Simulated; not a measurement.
# [GeH5]− (SMILES [H][Ge-]([H])([H])([H])[H]) at B2PLYP/STO-3G

Aim: the vertical ionisation energy of [GeH5]− at B2PLYP/STO-3G, from 2 runs. 

Program for the calculation: unnamed code.

### 1 The structure to begin with

[GeH5]− has 6 atoms, charge -1, and is taken as a singlet. As SMILES, `[H][Ge-]([H])([H])([H])[H]`. The shape comes from GFN2-xTB, which is rough for such elements, and wasn't checked as a minimum.

Bond lengths: Ge1–H2 1.762 Å, Ge1–H3 1.782 Å, Ge1–H4 1.515 Å, Ge1–H5 1.514 Å, Ge1–H6 1.514 Å. Angles: H2–Ge1–H3 179.8°, H2–Ge1–H4 90.4°, H2–Ge1–H5 90.0°, H2–Ge1–H6 90.3°, H3–Ge1–H4 89.6°, H3–Ge1–H5 89.8°, H3–Ge1–H6 89.8°, H4–Ge1–H5 120.0°, H4–Ge1–H6 120.0°, H5–Ge1–H6 120.0°.

### 2 A single-point energy at B2PLYP/STO-3G

run.yaml reads:

```yaml
basis:
  gaussian:
    orbitals: STO-3G
crystal:
  periodic: [false, false, false]
  atoms:
    - {symbol: Ge, position_ang: [0.000170, -0.001050, 0.006590]}
    - {symbol: H, position_ang: [-0.023480, -0.005740, 1.768690]}
    - {symbol: H, position_ang: [0.022000, 0.009450, -1.774870]}
    - {symbol: H, position_ang: [1.514900, 0.010990, 0.015670]}
    - {symbol: H, position_ang: [-0.767040, 1.304120, 0.000050]}
    - {symbol: H, position_ang: [-0.746540, -1.317780, -0.016130]}
total_charge: -1
hamiltonian:
  xc: {name: B2PLYP}
correlation:
  frozen_orbitals: {Ge: 9, H: 0}
accuracy: high
```

Launch:

```console
$ dft run run.yaml --threads 1 --pin off --max-ram 2610MiB --events-out events.jsonl --progress --plain --runs-dir runs
```

What it wrote:

```text
Warning: RAYON_NUM_THREADS=1 ignored (pool sized by the plan → 1); use --threads N
Functional definition: B2PLYP
  name "B2PLYP"
  parameter a = 0.53
  parameter c = 0.27
  exchange = (1 - a)*b88_x + a*exact_x
  correlation = (1 - c)*lyp_c + c*(mp2_os + mp2_ss)
313 factors; integrals over basis functions are off by at most 1.4e-8 eV
mean field evaluation 1: about -55929.9516 eV, gradient 1.2e1 eV
mean field evaluation 2: about -55929.9495 eV, gradient 1.2e1 eV
mean field evaluation 4: about -55930.6974 eV, gradient 2.2e-1 eV
mean field evaluation 8: about -55930.6961 eV, gradient 5.9e-4 eV
mean field evaluation 16: about -55930.6961 eV, gradient 8.1e-9 eV
mean field -55930.69605953 eV, -2055.4151690004 hartree, gradient 8.1e-9 eV, S^2 0.000000; 0 other end points of the search recorded, 0 dependent functions left out
9 core orbitals not correlated: weight in the atoms' cores, before any rotation towards them, 1.000 or more for the frozen orbitals, at most 0.000 for the correlated occupied ones
reference -55930.69607628 eV, -2055.4151696158 hartree; 10, 10 occupied and 4, 4 virtual orbitals, 313 factors
second order -1.84525788 eV of doubles, -0.00000000 eV of singles
Total energy: -55931.19429591 eV, -2055.4334788494 hartree
```

It took 1.4 s on 1 thread of Arm Neoverse V2, shared host; peak memory 0.094 GiB.

### 3 Doublet neutral GeH5, same level

in.yaml reads:

```yaml
crystal:
  periodic: [false, false, false]
  atoms:
    - symbol: Ge
      position_ang: [0.000170, -0.001050, 0.006590]
    - symbol: H
      position_ang: [-0.023480, -0.005740, 1.768690]
    - symbol: H
      position_ang: [0.022000, 0.009450, -1.774870]
    - symbol: H
      position_ang: [1.514900, 0.010990, 0.015670]
    - symbol: H
      position_ang: [-0.767040, 1.304120, 0.000050]
    - symbol: H
      position_ang: [-0.746540, -1.317780, -0.016130]
basis:
  gaussian:
    orbitals: STO-3G
magnetization:
  spin_polarized: true
  initial_magnetization: 1
hamiltonian:
  xc: {name: B2PLYP}
correlation:
  frozen_orbitals: {Ge: 9, H: 0}
accuracy: high
```

Launch:

```console
$ dft run in.yaml --threads 1 --pin off --max-ram 2610MiB --events-out events.jsonl --progress --plain --runs-dir runs
```

What it wrote, cut to the lines that bear on the results:

```text
Warning: RAYON_NUM_THREADS=1 ignored (pool sized by the plan → 1); use --threads N
[... 2 set-up lines as earlier in the session ...]
[...]
313 factors; integrals over basis functions are off by at most 1.4e-8 eV
[...]
mean field -55933.58884027 eV, -2055.5214767316 hartree, gradient 5.1e-8 eV, S^2 0.791748; 0 other end points of the search recorded, 0 dependent functions left out
9 core orbitals not correlated: weight in the atoms' cores, before any rotation towards them, 1.000 or more for the frozen orbitals, at most 0.000 for the correlated occupied ones
reference -55933.58885680 eV, -2055.5214773393 hartree; 10, 9 occupied and 4, 5 virtual orbitals, 313 factors
second order -1.96617450 eV of doubles, -0.00000000 eV of singles
Total energy: -55934.11972392 eV, -2055.5409863459 hartree
```

Wall time 1.9 s (1 thread of Arm Neoverse V2, shared host); peak memory 0.13 GiB.

### 4 Results

At B2PLYP/STO-3G, 9 core orbitals frozen:

| quantity | value |
| --- | --- |
| singlet [GeH5]−: total energy | -2055.43348 Eh |
| doublet neutral GeH5: total energy | -2055.54099 Eh |
| doublet neutral GeH5: ⟨S²⟩ | 0.792 |
| vertical detachment energy (to the doublet neutral) | -2.925 eV |

What this shows: The species is unbound against losing an electron at this level, by 2.93 eV (−282 kJ/mol); missing correlation or diffuse functions can give that sign where the real anion is bound. In a minimal basis such a difference can be off by several eV, whatever the method.
